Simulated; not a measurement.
**CuS (element-swapped structure): how the settings move a relaxation**

Question: which choices in the input matter for CuS (element-swapped structure)?

Computed with an electronic-structure code (reference: DFT LDA, plane waves, PAW, scalar-relativistic, collinear spin, unless a step's input says otherwise).

### Step 1. The starting structure

The structure is cubic, space group Fm-3m (No. 225). Conventional cell: a = 4.981 Å, b = 4.981 Å, c = 4.981 Å, α = 90.00°, β = 90.00°, γ = 90.00°. Cu (site symmetry m-3m) is surrounded by 6 S at 2.49 Å. Around S (site symmetry m-3m) lie 6 Cu at 2.49 Å.

Structure file:

```cif
data_structure
_symmetry_space_group_name_H-M 'Fm-3m'
_symmetry_Int_Tables_number 225
_cell_length_a 4.9809
_cell_length_b 4.9809
_cell_length_c 4.9809
_cell_angle_alpha 90.000
_cell_angle_beta 90.000
_cell_angle_gamma 90.000
_cell_volume 123.57
loop_
_atom_site_label
_atom_site_type_symbol
_atom_site_symmetry_multiplicity
_atom_site_Wyckoff_symbol
_atom_site_fract_x
_atom_site_fract_y
_atom_site_fract_z
_atom_site_occupancy
Cu1 Cu 4 a 0.00000 0.00000 0.00000 1
S1 S 4 b 0.00000 0.50000 0.00000 1
```

### Step 2. Baseline

File input.yaml:

```yaml
crystal:
  lattice:
    - [4.98088741, 2.4904437, 2.4904437]
    - [2.4904437, 4.98088741, 2.4904437]
    - [2.4904437, 2.4904437, 4.98088741]
  atoms:
    - { symbol: Cu, position: [0.0, 0.0, 0.0] }
    - { symbol: Cu, position: [0.5, 0.5, 0.5] }
    - { symbol: S, position: [0.25, 0.25, 0.25] }
    - { symbol: S, position: [0.75, 0.75, 0.75] }
kpoints:
  mp_grid: { grid: [6, 6, 6], shift: [0, 0, 0] }
magnetization:
  spin_polarized: true
scf:
  occupations: { method: gaussian, width: 0.0159 }
hamiltonian:
  pseudopotentials: { kind: paw }
  xc: lda
basis:
  ecutwfc: 420
output:
  forces: true
  stress: true
  eigenvalues: true
relax:
  max_steps: 40
  cell: {}
```

Launch:

```bash
> dft run input.yaml --threads 1 --pin off --max-ram 2560MiB --backend cpu --events-out ev --progress --plain --runs-dir out
```

### Step 3. Variant: f_tol 0.005, max_displacement 0.1

Edit input.yaml of step 2 so:

```diff
@@ -28 +28,3 @@
   cell: {}
+  f_tol: 0.005
+  max_displacement: 0.1
```

### Step 4. Changing settings: occupations.method cold, occupations.width 0.2, xc_grid 1

Edit input.yaml of step 2 so:

```diff
@@ -15,3 +15,3 @@
 scf:
-  occupations: { method: gaussian, width: 0.0159 }
+  occupations: { method: cold, width: 0.2 }
 hamiltonian:
@@ -21,2 +21,3 @@
   ecutwfc: 420
+  xc_grid: 1
 output:
@@ -25,2 +26,6 @@
   eigenvalues: true
+  write_density: true
+  write_potential: true
+  elf: true
+  volumetric_format: npy
 relax:
```

### Step 5. Variant: occupations.method methfessel_paxton, occupations.width 0.001

Edit input.yaml of step 2 so:

```diff
@@ -15,3 +15,3 @@
 scf:
-  occupations: { method: gaussian, width: 0.0159 }
+  occupations: { method: methfessel_paxton, width: 0.001 }
 hamiltonian:
```

### Step 6. Variant: mixing.algorithm broyden, mixing.beta 0.2, accuracy low

Edit input.yaml of step 2 so:

```diff
@@ -16,2 +16,3 @@
   occupations: { method: gaussian, width: 0.0159 }
+  mixing: { algorithm: broyden, beta: 0.2 }
 hamiltonian:
@@ -28 +29,2 @@
   cell: {}
+accuracy: low
```

What does the calculation give? Wanted: for each run, ending; energy change; pressure; gap; force.

**Answer**, as computed:

```
                                                             run     ending        energy change  pressure (GPa)  gap (eV)  force (eV/Å)  cycles  time
                                                       reference  converged                    0             0.0      0.00          0.00       -  30 s
                            1: f_tol 0.005, max_displacement 0.1  converged         0.0 meV/atom             0.0      0.00          0.00       -  37 s
    2: occupations.method cold, occupations.width 0.2, xc_grid 1  converged  -0.5 meV/atom (σ→0)             0.0      0.00          0.00      46  29 s
3: occupations.method methfessel_paxton, occupations.width 0.001  converged   0.0 meV/atom (σ→0)             0.0      0.00          0.00      53  52 s
      4: mixing.algorithm broyden, mixing.beta 0.2, accuracy low  converged         0.0 meV/atom             0.0      0.00          0.00       -  29 s
```

Times don't compare one to one where runs were asked for different outputs or read a saved state (see the inputs); cycles may leave out searches for a lower state.

No change moves the result by more than the table shows.

The reference has limits of its own: its mesh is coarse for a cell with so small a gap or none.

Run times: 5 timed runs behind this (inputs of 4 atoms) took 29 to 52 s of wall time each (median 30 s), on one thread (processor not recorded). The program was a development build.
